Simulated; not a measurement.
The system is GdO.

```
Gd O
1.0
     2.80181    0.00000    0.00000
     0.00000    2.80181    0.00000
     0.00000    0.00000    2.80181
Gd O
1 1
Cartesian
  0.0000 0.0000 0.0000
  1.4009 1.4009 1.4009
```

The cell comes from a database or a generator and needn't be the stable form of this composition.

Base run:

* Program: an electronic-structure code
* Functional: r2SCAN
* Potentials or basis: built-in PAW
* Cutoff: 500 eV (not typed: the program's choice for these potentials)
* k mesh: 9 × 9 × 9
* Occupations: fermi-dirac, width 0.05 eV
* Spin: collinear spin, ferromagnetic start
* Starting moments: [7.0, 0.0] μB
* Hubbard terms: Gd f U = 5 eV

Its results: band gap on the k mesh none (metal or under the smearing width); pressure 53.2 GPa; net moment 7.60 μB per cell; site moments Gd +7.18; O -0.01 μB.

Question: The run is repeated on the same cell with these changes: hubbard terms from Gd f U = 5 eV to Gd f U = 4 eV. What comes out?

Answer: Band gap on the k mesh none (metal or under the smearing width); pressure 52.7 GPa; net moment 7.60 μB per cell; site moments Gd +7.18; O -0.01 μB.

Caveats: the magnetic or orbital state may not be the lowest; the pressure on the cell as given is tens of GPa; spin-orbit coupling is left out, which moves the levels of the heavy elements; a cell with one magnetic atom can't hold antiferromagnetic order, which such compounds often take; the PAW data sets come from PBE, with cores solved anew for the run's functional, which leaves a small shift of forces and pressure.

Of two timed runs behind this (inputs of 2 atoms), the shorter took 8 s of wall time and the longer 8.1 s, on 2 threads of Arm Neoverse V2. Launch command: `dft run input.yaml --threads 2 --pin off --max-ram 5632MiB --backend cpu --events-out ev --progress --plain --runs-dir out`. The hosts were shared, and the program was a development build.
